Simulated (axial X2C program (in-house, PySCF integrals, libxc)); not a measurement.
# A two-component session on DbLi⁺: EOM-EA-CCSD levels

Wanted for DbLi⁺: EOM-EA-CCSD levels, at the two-component level.

Method: two-component X2C with atomic mean-field terms, Db dyall-acv3z, Li dyall-acv3z; program: an in-house X2C program for linear molecules on PySCF integrals.

All values are calculated.

## (1) Input

Input file task.json:

```json
{"zs": [105, 3], "q": 1, "bas": ["dyall-acv3z", "dyall-acv3z"], "r0": 2.82, "eom": "ea", "thr": -2.0, "nmax": 92, "grid": [1, 0.96, 1.045, 0.92, 1.09, 1.15]}
```

Keys: zs atomic numbers; q charge; bas basis sets; r0 starting distance in Å; eom kind of EOM run; thr threshold in hartree for freezing inner shells (an s shell follows its p shell); nmax most natural virtual spinors; grid distances as factors.

Command:

```
$ python soeom.py task.json out
```

Nuclei are Gaussian, cores are contracted, and the Gaunt term is on.

## (2) EOM-EA-CCSD at 2.931 Å

Reference: the closed shell DbLi²⁺; 12 electrons correlated, 92 virtual spinors; roots sought by Ω: 1/2: 5, 3/2: 4, 5/2: 2, 7/2: 1.

Output:

```text
two-component X2C + atomic mean field  HF
basis functions 282  fitting functions 1218  grid points 5084
iter        total energy     max residual
   1     -39637.776712713     2.81e+00
   2     -39637.821300242     1.79e-02
   3     -39637.821791628     5.43e-02
   4     -39637.822079548     7.44e-03
   5     -39637.822093194     7.96e-04
   6     -39637.822096867     1.49e-03
   7     -39637.822097611     3.57e-04
   8     -39637.822098121     3.59e-04
   9     -39637.822098477     4.36e-04
  10     -39637.822098662     1.84e-04
  11     -39637.822098766     4.67e-05
  12     -39637.822098794     6.51e-05
  13     -39637.822098799     2.19e-05
  14     -39637.822098799     1.14e-06
converged
one-electron -53530.29573431  Coulomb 14504.83383557  exact exchange -619.99449577  xc functional 0.00000000  nuclear repulsion 56.87165522  atomic mean-field constant -49.23735951
correlated 12  virtual 356  natural virtual 92  E(MP2) -0.281267247  MP2 remainder -0.048535026
iter   CCSD correlation   residual
   1     -0.234825977   1.32e-01
   2     -0.244085096   8.38e-02
   3     -0.246222691   4.62e-02
   4     -0.246990298   2.45e-02
   5     -0.247530304   1.01e-02
   6     -0.247522469   5.50e-03
   7     -0.247584105   3.46e-03
   8     -0.247567270   1.58e-03
   9     -0.247583942   7.89e-04
  10     -0.247583162   3.98e-04
  11     -0.247586216   2.27e-04
  12     -0.247583510   1.51e-04
  13     -0.247583748   9.87e-05
  14     -0.247584079   5.73e-05
  15     -0.247584714   3.54e-05
  16     -0.247584936   2.16e-05
  17     -0.247584841   1.24e-05
  18     -0.247584693   7.53e-06
  19     -0.247584633   4.52e-06
  20     -0.247584639   2.80e-06
(T) -0.011990689  T1 0.0208  D1 0.0483  max T2 0.194
EOM-EA-CCSD roots
2*Omega      energy/Eh   energy/eV  one-particle weight
    1      -0.39920362    -10.8629      0.918
    1      -0.38469414    -10.4681      0.903
    1      -0.32797354     -8.9246      0.847
    1      -0.32576029     -8.8644      0.112
    1      -0.30993994     -8.4339      0.009
    3      -0.43604561    -11.8654      0.915
    3      -0.39296866    -10.6932      0.908
    3      -0.33000439     -8.9799      0.009
    3      -0.31960607     -8.6969      0.740
    5      -0.39993182    -10.8827      0.907
    5      -0.32248534     -8.7753      0.001
    7      -0.29793259     -8.1072      0.000
```

T1 in the output is the amplitude norm over the root of the electron number; divide by √2 for the Lee–Taylor value.

```csv
Ω,binding energy (eV),above lowest (cm⁻¹),spinor,weight
3/2,11.865,0,"81% Db dδ, 17% Db dπ",0.91
5/2,10.883,7930,99% Db dδ,0.91
1/2,10.863,8090,"35% Db dπ, 25% Db dσ, 16% Db pσ",0.92
3/2,10.693,9450,"73% Db dπ, 19% Db dδ",0.91
1/2,10.468,11270,"40% Db pπ, 20% Db dσ, 18% Db pσ",0.90
1/2,8.925,23720,"33% Db pσ, 29% Db pπ, 18% Li sσ",0.85
3/2,8.697,25560,"71% Db pπ, 19% Li pπ, 6% Li dπ",0.74
```

Run time: 16 s. Hardware: 1 thread of Arm Neoverse V2, shared host; peak memory 0.84 GiB.

## (3) EOM-EA-CCSD at 2.814 Å

```csv
Ω,binding energy (eV),above lowest (cm⁻¹),spinor,weight
3/2,12.002,0,"80% Db dδ, 18% Db dπ",0.92
5/2,11.014,7970,99% Db dδ,0.91
1/2,10.977,8270,"38% Db dπ, 28% Db dσ, 13% Db pσ",0.92
3/2,10.851,9290,"71% Db dπ, 19% Db dδ",0.91
1/2,10.600,11310,"42% Db pπ, 20% Db pσ, 17% Db dσ",0.90
1/2,8.971,24450,"34% Db pσ, 28% Db pπ, 17% Li sσ",0.83
3/2,8.792,25890,"70% Db pπ, 20% Li pπ, 6% Li dπ",0.75
```

Run time: 18 s. Hardware: 1 thread of Arm Neoverse V2, shared host; peak memory 0.88 GiB.

## (4) EOM-EA-CCSD at 3.063 Å

```csv
Ω,binding energy (eV),above lowest (cm⁻¹),spinor,weight
3/2,11.712,0,"82% Db dδ, 17% Db dπ",0.91
1/2,10.735,7880,"32% Db dπ, 22% Db dσ, 19% Db pσ",0.92
5/2,10.733,7900,100% Db dδ,0.91
3/2,10.520,9610,"74% Db dπ, 18% Db dδ",0.91
1/2,10.317,11250,"38% Db pπ, 24% Db dσ, 16% Db pσ",0.90
1/2,8.858,23020,"31% Db pσ, 31% Db pπ, 19% Li sσ",0.88
3/2,8.588,25200,"73% Db pπ, 18% Li pπ",0.72
```

Wall time 18 s (1 thread of Arm Neoverse V2, shared host); peak memory 0.88 GiB.

## (5) EOM-EA-CCSD at 2.696 Å

```csv
Ω,binding energy (eV),above lowest (cm⁻¹),spinor,weight
3/2,12.140,0,"79% Db dδ, 19% Db dπ",0.92
5/2,11.145,8030,99% Db dδ,0.91
1/2,11.095,8430,"41% Db dπ, 33% Db dσ, 10% Db pσ",0.92
3/2,11.013,9090,"70% Db dπ, 20% Db dδ, 6% Li pπ",0.91
1/2,10.727,11400,"44% Db pπ, 22% Db pσ, 13% Db dσ",0.90
1/2,9.029,25090,"37% Db pσ, 27% Db pπ, 17% Li sσ",0.89
3/2,8.886,26250,"68% Db pπ, 21% Li pπ, 6% Li dπ",0.76
```

Run time: 18 s. Hardware: 1 thread of Arm Neoverse V2, shared host; peak memory 0.9 GiB.

## (6) Summary of results

```
              quantity                            value
lowest root at 2.931 Å               Ω = 3/2, 11.865 eV
             next root  Ω = 5/2, about 7930 cm⁻¹ higher
   T1 of the reference                            0.015
```

The added electron is bound by 11.87 eV in a spinor of 81% Db dδ, 17% Db dπ. Errors of 0.1 to 0.3 eV are usual at this size, and roots led by higher excitations are left out, so the list is incomplete, and low states of that kind can be missing. The reference has multireference character, which lowers the reliability.
